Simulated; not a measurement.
# SrGe2Mo2: one candidate of a structure search, part 2 of 2

The task: take a trial cell of SrGe2Mo2 to zero force and stress.

DFT PBE, scalar-relativistic, plane waves, PAW. Earlier steps stand in the parts before.

**4. Another rough relaxation**

The end of the coarse run is made exact in the group found at a tolerance of 0.06 Å and reduced to its primitive cell.

input.yaml

```yaml
crystal:
  lattice:
    - [3.3936600183, 0.0, 0.0]
    - [0.0, 3.3936600183, 0.0]
    - [0.0, 0.0, 9.154298696]
  atoms:
    - { symbol: Sr, position: [0.0, 0.0, 0.0] }
    - { symbol: Ge, position: [0.5, 0.5, 0.2605007466] }
    - { symbol: Ge, position: [0.5, 0.5, 0.7394992534] }
    - { symbol: Mo, position: [0.0, 0.0, 0.6202260201] }
    - { symbol: Mo, position: [0.0, 0.0, 0.3797739799] }
basis:
  ecutwfc: 420
kpoints:
  mp_grid: { grid: [6, 6, 2] }
hamiltonian:
  xc: pbe
scf:
  occupations: { method: gaussian, width: 0.1 }
  lower_state_search: "off"
output:
  forces: true
  stress: true
  eigenvalues: true
relax:
  adjacent_minimum: "off"
  f_tol: 0.04
  max_steps: 70
  cell: { stress_tol: 0.4 }
```

Run with:

```console
dft run input.yaml --threads 1 --pin off --max-ram 2560MiB --backend cpu --events-out ev --progress --plain --runs-dir out
```

What it wrote, cut to the lines that bear on the results:

```text
[...]
relax step   4: F+E_penalty+E_count = -22045.87881700 eV  Δ(F+E_penalty+E_count) = -6.043e-5 eV  max|allowed force component| = 2.372e-2 eV/Å  Δτ_max = 0.0000 Å  P = +0.065 GPa  Ω = 105.580 Å³  stress off target by 6.58e-2 GPa  SCF on the basis re-selected at this cell (its energy is not [...]
SCF converged after 6 iterations
Free energy (F): -22045.878817 eV
[...]
E sigma→0 (E₀):  -22045.873939 eV
Entropy (-TS):   -0.009756 eV (-1.951 meV/atom)
Fermi energy:    12.704495 eV
[...]
--- Forces (eV/Å), atoms counted from 1 ---
  atom   1  Sr    -0.00000000    -0.00000000     0.00000000
  atom   2  Ge    -0.00000000     0.00000000    -0.00019203
  atom   3  Ge     0.00000000    -0.00000000     0.00019203
  atom   4  Mo     0.00000000    -0.00000000     0.02372320
  atom   5  Mo    -0.00000000     0.00000000    -0.02372320
[...]
        0.000000       0.000000       0.062347
  P = ⅓ Tr σ = 0.0647 GPa (0.647 kbar)
--- Band table (eV; the first three rows and the last of 20) ---
[...]
--- Relaxed structure (3 steps of the walk, 3 accepted, 1 SCFs on fresh bases) ---
  F+E_penalty+E_count = -22045.87881700 eV   max|allowed force component| = 2.372e-2 eV/Å   (the final SCF, on the basis selected at the relaxed cell)
  cell:  # Å, volume = 105.5802 Å³
    - [3.4178405108084937, 4.323527824923207e-36, 1.106823123180341e-33]
    - [4.323527824923207e-36, 3.4178405108084937, -4.0533073358655065e-36]
    - [2.612420142639834e-33, -1.0933678052343055e-35, 9.038135717054153]
  atoms:
    - { symbol: Sr, position: [1.3096138827288013e-33, -1.2946281188868915e-35, 7.579929532929924e-20] }
    - { symbol: Ge, position: [0.5, 0.5, 0.26275475424547345] }
    - { symbol: Ge, position: [0.5, 0.5, 0.7372452457545265] }
    - { symbol: Mo, position: [-7.654488752918745e-34, 5.112007606426663e-35, 0.6216953360542687] }
    - { symbol: Mo, position: [-8.860443712977768e-34, 5.112007606426663e-35, 0.3783046639457313] }
```

Run time: 11 s. Hardware: 1 thread of Intel Xeon 6975P-C (Granite Rapids), shared host; peak memory 0.48 GiB.

**5. Spin check on a coarse mesh**

input.yaml

```yaml
crystal:
  lattice:
    - [3.4178405108, 0.0, 0.0]
    - [0.0, 3.4178405108, 0.0]
    - [0.0, 0.0, 9.0381357171]
  atoms:
    - { symbol: Sr, position: [0.0, 0.0, 0.0] }
    - { symbol: Ge, position: [0.5, 0.5, 0.2627547542] }
    - { symbol: Ge, position: [0.5, 0.5, 0.7372452458] }
    - { symbol: Mo, position: [0.0, 0.0, 0.6216953361], spin: 1.0 }
    - { symbol: Mo, position: [0.0, 0.0, 0.3783046639], spin: 1.0 }
basis:
  ecutwfc: 420
kpoints:
  mp_grid: { grid: [6, 6, 2] }
hamiltonian:
  xc: pbe
scf:
  occupations: { method: gaussian, width: 0.1 }
  lower_state_search: "off"
output:
  forces: true
  stress: true
  eigenvalues: true
  populations: true
magnetization:
  spin_polarized: true
```

Run with:

```console
dft run input.yaml --threads 1 --pin off --max-ram 2560MiB --backend cpu --events-out ev --progress --plain --runs-dir out
```

What it wrote, cut to the lines that bear on the results:

```text
[...]
SCF converged after 15 iterations
Magnetization: -0.0000 μB (33.0000 up, 33.0000 down)
Absolute magnetization: 0.0000 μB (∫|ρ↑−ρ↓|, with the PAW one-centre terms)
Spin contamination: 0.0000 ħ² per cell (⟨S²⟩ above its minimum at these occupations)
Per-site moments (μB) at R_I (Å): [(-1.6609208654093287e-6, 1.3976723734100576), (6.708733026428829e-7, 1.0860190328893058), (6.708733025735813e-7, 1.0860190328893058), (2.4348085269207317e-7, 0.9074166451431667), (2.434808527103346e-7, 0.9074166451431667)]
Free energy (F): -22045.878817 eV
[...]
E sigma→0 (E₀):  -22045.873939 eV
Entropy (-TS):   -0.009756 eV (-1.951 meV/atom)
Fermi energy:    12.704495 eV
[...]
--- Forces (eV/Å), atoms counted from 1 ---
  atom   1  Sr     0.00000000     0.00000000     0.00000000
  atom   2  Ge     0.00000000     0.00000000    -0.00019818
  atom   3  Ge     0.00000000     0.00000000     0.00019818
  atom   4  Mo    -0.00000000     0.00000000     0.02373248
  atom   5  Mo    -0.00000000     0.00000000    -0.02373248
[...]
--- Stress (GPa, compression-positive) ---
        0.065800       0.000000       0.000000
        0.000000       0.065800       0.000000
        0.000000       0.000000       0.062347
  P = ⅓ Tr σ = 0.0646 GPa (0.646 kbar)
--- Band table (eV; the first three rows and the last of 40) ---
[...]
--- Löwdin populations: 5 sites ---
  site symbol       q [e]    m [muB]
     0     Sr      8.4655    -0.0000
     1     Ge     14.7493     0.0000
     2     Ge     14.7493     0.0000
     3     Mo     13.7817    -0.0000
     4     Mo     13.7817    -0.0000
  spilling = 0.007162 (of n_electrons = 66.000000)
```

Run time: 8.1 s. Hardware: 1 thread of Intel Xeon 6975P-C (Granite Rapids), shared host; peak memory 0.51 GiB.

By site:

```tsv
atom	Löwdin electrons
Sr1	8.47
Ge2	14.75
Ge3	14.75
Mo4	13.78
Mo5	13.78
```

The Löwdin counts miss 0.47 of the 66 electrons, which the atomic orbitals do not span, so they are no charges.

The same cell is solved with trial moments on Mo. The largest site moment that stays is 0.00 μB and the cell's total 0.00 μB. The workflow keeps spin only above 0.25 μB on a site, so the next run goes without spin.

**6. Final relaxation**

The end of the coarse run is made exact in the group found at a tolerance of 0.06 Å and reduced to its primitive cell.

input.yaml

```yaml
crystal:
  lattice:
    - [3.4178405108, 0.0, 0.0]
    - [0.0, 3.4178405108, 0.0]
    - [0.0, 0.0, 9.0381357171]
  atoms:
    - { symbol: Sr, position: [0.0, 0.0, 0.0] }
    - { symbol: Ge, position: [0.5, 0.5, 0.2627547542] }
    - { symbol: Ge, position: [0.5, 0.5, 0.7372452458] }
    - { symbol: Mo, position: [0.0, 0.0, 0.6216953361] }
    - { symbol: Mo, position: [0.0, 0.0, 0.3783046639] }
basis:
  ecutwfc: 420
kpoints:
  mp_grid: { grid: [12, 12, 4] }
hamiltonian:
  xc: pbe
scf:
  occupations: { method: gaussian, width: 0.1 }
output:
  forces: true
  stress: true
  eigenvalues: true
  write_density: true
  write_potential: true
  elf: true
  volumetric_format: npy
relax:
  adjacent_minimum: "off"
  f_tol: 0.01
  max_steps: 80
  cell: { stress_tol: 0.05 }
```

Run with:

```console
dft run input.yaml --threads 1 --pin off --max-ram 2560MiB --backend cpu --events-out ev --progress --plain --runs-dir out
```

What it wrote, cut to the lines that bear on the results:

```text
Warning: RAYON_NUM_THREADS=1 ignored (pool sized by the plan → 1); use --threads N
[...]
Pseudopotentials: kind: paw
Pseudopotential: Sr, paw, valence charge 10, recommended cutoff 420 eV (normal), Sr.paw
Pseudopotential: Ge, paw, valence charge 14, recommended cutoff 420 eV (normal), Ge.paw
Pseudopotential: Mo, paw, valence charge 14, recommended cutoff 420 eV (normal), Mo.paw
Functional definition: PBE
[...]
Crystal: 5 atoms, lattice volume = 105.580 Å³
Basis set: ecut = 420 eV, 2067 PW (Γ), exchange–correlation on 48×48×128 points (8 copies of the dense FFT grid, shifted against one another)
Bands: 40, of which v1, the nominal top of the filled ones, is band 33 counted from 1 (32 counted from 0)
Symmetry: 16 space group operations
Space group: P4/mmm (ITA 123), of the structure as read, at distance tolerance 4.7e-5 Å
k-points: 84 of 576
[...]
        0.030161       0.000000       0.000000
        0.000000       0.030161       0.000000
        0.000000       0.000000      -0.031115
  P = ⅓ Tr σ = 0.0097 GPa (0.097 kbar)
--- Band table (eV; the first three rows and the last of 84) ---
[...]
--- Relaxed structure (2 steps of the walk, 2 accepted, 1 SCFs on fresh bases) ---
  F+E_penalty+E_count = -22045.88792252 eV   max|allowed force component| = 7.385e-3 eV/Å   (the final SCF, on the basis selected at the relaxed cell)
  cell:  # Å, volume = 105.6736 Å³
    - [3.416966158754314, 0.0, 0.0]
    - [0.0, 3.416966158754314, 0.0]
    - [0.0, 0.0, 9.050761719832698]
  atoms:
    - { symbol: Sr, position: [-9.685039665998803e-37, 7.043665211635493e-37, 0.0] }
    - { symbol: Ge, position: [0.49999999999999994, 0.49999999999999994, 0.2631644896307756] }
    - { symbol: Ge, position: [0.49999999999999994, 0.49999999999999994, 0.7368355103692242] }
    - { symbol: Mo, position: [7.924123363089928e-37, -1.7609163029088732e-37, 0.6212873311288887] }
    - { symbol: Mo, position: [3.5218326058177456e-37, -1.7609163029088732e-37, 0.3787126688711112] }
```

Wall time 30 s (1 thread of Intel Xeon 6975P-C (Granite Rapids), shared host); peak memory 0.64 GiB.

The steps of the relaxation:

| step | E - E(step 1) (eV/cell) | largest force component (eV/Å) | pressure (GPa) | volume (Å³) |
| --- | --- | --- | --- | --- |
| 1 | 0.0000 | 0.0820 | -0.03 | 105.58 |
| 2 | -0.0002 | 0.0074 | 0.01 | 105.67 |
| 3 | -0.0002 | 0.0074 | 0.01 | 105.67 |

Step 1 is the start. Step 3 repeats the geometry before it on a plane-wave basis chosen anew for that cell, so its energy need not be comparable with the rows above.

|  | before | after | change |
| --- | --- | --- | --- |
| a (Å) | 3.418 | 3.417 | 0.0 % |
| b (Å) | 3.418 | 3.417 | 0.0 % |
| c (Å) | 9.038 | 9.051 | +0.1 % |
| volume (Å³/atom) | 21.12 | 21.13 | +0.1 % |
| shortest distance (Å) | 2.200 | 2.195 | -0.2 % |
| space group (0.01 Å) | P4/mmm | P4/mmm | same |

The run keeps the 16 symmetry operations of the start, so it could not have lowered the symmetry.

Density in a lattice plane of the grid's cell (edges 3.42 and 9.05 Å, at 0.000 of the third edge), which holds Sr and Mo.

Values in e/Å³, 12 rows by 6 columns:
```
1.58 0.75 0.11 0.06 0.11 0.75
0.10 0.09 0.08 0.09 0.08 0.09
0.36 0.23 0.16 0.17 0.16 0.23
5.78 2.55 0.29 0.19 0.29 2.55
6.10 2.98 0.26 0.14 0.26 2.98
1.05 0.59 0.19 0.11 0.19 0.59
6.10 2.98 0.26 0.14 0.26 2.98
5.78 2.55 0.29 0.19 0.29 2.55
0.36 0.23 0.16 0.17 0.16 0.23
0.10 0.09 0.08 0.09 0.08 0.09
1.58 0.75 0.11 0.06 0.11 0.75
1.07 2.49 0.28 0.05 0.28 2.49
```
Columns run along the first of these edges and rows up along the second, over one cell in 6 and 12 even steps from the bottom left corner. Atoms in the plane (fractional): Sr at (1.00, 0.00), Mo at (0.00, 0.62), Mo at (0.00, 0.38).

ELF in the same plane.

Values, 12 rows by 6 columns:
```
0.85 0.76 0.09 0.06 0.09 0.76
0.07 0.08 0.14 0.19 0.14 0.08
0.28 0.18 0.24 0.32 0.24 0.18
0.67 0.63 0.14 0.41 0.14 0.63
0.58 0.67 0.11 0.31 0.11 0.67
0.33 0.37 0.35 0.32 0.35 0.37
0.58 0.67 0.11 0.31 0.11 0.67
0.67 0.63 0.14 0.41 0.14 0.63
0.28 0.18 0.24 0.32 0.24 0.18
0.07 0.08 0.14 0.19 0.14 0.08
0.85 0.76 0.09 0.06 0.09 0.76
0.00 0.82 0.43 0.02 0.43 0.82
```
Columns run along the first of these edges and rows up along the second, over one cell in 6 and 12 even steps from the bottom left corner. Atoms in the plane (fractional): Sr at (1.00, 0.00), Mo at (0.00, 0.62), Mo at (0.00, 0.38).

Both are smooth fields of the valence electrons: close to the nuclei they are not physical.

Maxima of ELF outside the ion cores: 0.83 beside Ge, off the lines to its neighbours, 1.4 Å from Ge.

**7. Changed: ecutwfc 14.7 Ry, dr2_threshold 1.0e-11**

input.yaml

```yaml
crystal:
  lattice:
    - [3.4169661588, 0.0, 0.0]
    - [0.0, 3.4169661588, 0.0]
    - [0.0, 0.0, 9.0507617198]
  atoms:
    - { symbol: Sr, position: [0.0, 0.0, 0.0] }
    - { symbol: Ge, position: [0.5, 0.5, 0.2631644896] }
    - { symbol: Ge, position: [0.5, 0.5, 0.7368355104] }
    - { symbol: Mo, position: [0.0, 0.0, 0.6212873311] }
    - { symbol: Mo, position: [0.0, 0.0, 0.3787126689] }
basis:
  ecutwfc: "14.7 Ry"
kpoints:
  mp_grid: { grid: [12, 12, 4] }
hamiltonian:
  xc: pbe
scf:
  occupations: { method: gaussian, width: 0.1 }
  convergence: { dr2_threshold: 1.0e-11 }
output:
  forces: true
  eigenvalues: true
  stress: true
```

Run with:

```console
dft run input.yaml --threads 1 --pin off --max-ram 2560MiB --backend cpu --events-out ev --progress --plain --runs-dir out
```

What it wrote, cut to the lines that bear on the results:

```text
Warning: basis.ecutwfc = 200.00368890801178 eV is below the records' recommended 420 eV, and the density's cutoff is lower with it unless basis.ecutrho_ratio is high enough to keep the records' density cutoff: compare with a run at a higher cutoff
Warning: RAYON_NUM_THREADS=1 ignored (pool sized by the plan → 1); use --threads N
[...]
Pseudopotentials: kind: paw
Pseudopotential: Sr, paw, valence charge 10, recommended cutoff 420 eV (normal), Sr.paw
Pseudopotential: Ge, paw, valence charge 14, recommended cutoff 420 eV (normal), Ge.paw
Pseudopotential: Mo, paw, valence charge 14, recommended cutoff 420 eV (normal), Mo.paw
Functional definition: PBE
[...]
Crystal: 5 atoms, lattice volume = 105.674 Å³
Basis set: ecut = 200.00368890801178 eV, 673 PW (Γ), exchange–correlation on 32×32×90 points (8 copies of the dense FFT grid, shifted against one another)
Bands: 40, of which v1, the nominal top of the filled ones, is band 33 counted from 1 (32 counted from 0)
Symmetry: 16 space group operations
Space group: P4/mmm (ITA 123), of the structure as read, at distance tolerance 4.7e-5 Å
k-points: 84 of 576
[...]
SCF iter   1: F=—  HF=-22025.677250 eV  |F-HF|=—  |Δ(HF+E_count)|=         —  Δρ=5.50e-2  dr2=3.29e0  ethr=1.77e-3  ⟨swp⟩=6.6  Hψ=12927  notcnv=0
[...]
SCF iter  12: F=-22021.750284 eV  HF=-22021.750284 eV  |F-HF|=7.28e-12  |Δ(HF+E_count)|=  7.28e-12  Δρ=7.98e-8  dr2=9.19e-12  ethr=1.00e-12  ⟨swp⟩=10.8  Hψ=16668  notcnv=0
[...]
SCF converged after 12 iterations
Free energy (F): -22021.750284 eV
[...]
E sigma→0 (E₀):  -22021.747451 eV
Entropy (-TS):   -0.005666 eV (-1.133 meV/atom)
Fermi energy:    12.699517 eV
[...]
--- Forces (eV/Å), atoms counted from 1 ---
  atom   1  Sr    -0.00000000     0.00000000     0.00000000
  atom   2  Ge     0.00000000     0.00000000     0.20986337
  atom   3  Ge     0.00000000     0.00000000    -0.20986337
  atom   4  Mo    -0.00000000     0.00000000     0.28749620
  atom   5  Mo    -0.00000000     0.00000000    -0.28749620
[...]
--- Stress (GPa, compression-positive) ---
       -4.186532       0.000000       0.000000
        0.000000      -4.186532       0.000000
        0.000000       0.000000      -2.220031
  P = ⅓ Tr σ = -3.5310 GPa (-35.310 kbar)
--- Band table (eV; the first three rows and the last of 84) ---
[...]
```

It took 4.3 s on 1 thread of Intel Xeon 6975P-C (Granite Rapids), shared host; peak memory 0.44 GiB.

```tsv
run	ending	energy change	pressure (GPa)	gap (eV)	force (eV/Å)	cycles	time
step 6	converged	0	0.0	0.00	0.01	-	30 s
variant	converged	+4.83 eV/atom	-3.5	0.00	0.29	12	4.3 s
```

Changing the cutoff and convergence setting moves the energy by +4.83 eV/atom, and the pressure goes from 0.0 to -3.5 GPa and the largest force goes from 0.01 to 0.29 eV/Å. The lower cutoff gives the higher energy: the smaller basis describes the state less well. The log warns that the cutoff is under what these potentials recommend, so the shift is basis error. These settings are too coarse to quote as the system's properties.

**8. What came out**

What follows sums up all 2 parts. Changes of volume or cell count from the first structure of part 1.

| quantity | value |
| --- | --- |
| symmetry at the end (tolerance 0.05 Å) | space group P4/mmm (No. 123) |
| conventional cell | a = 3.417 Å, b = 3.417 Å, c = 9.051 Å, α = 90.00°, β = 90.00°, γ = 90.00° |
| volume | 21.13 Å³/atom |
| energy over the elements | +0.07 eV/atom |
| gap on the mesh | none (metal) |

What this shows: The space group P4/mmm (No. 123) is kept, and the volume per atom shrinks by 3.0 % from the first guess. The formation energy is positive, so the separate elements lie lower. No finished test with a distortion of lower symmetry is shown, so the end may be a saddle point. Other magnetic orders were not searched.
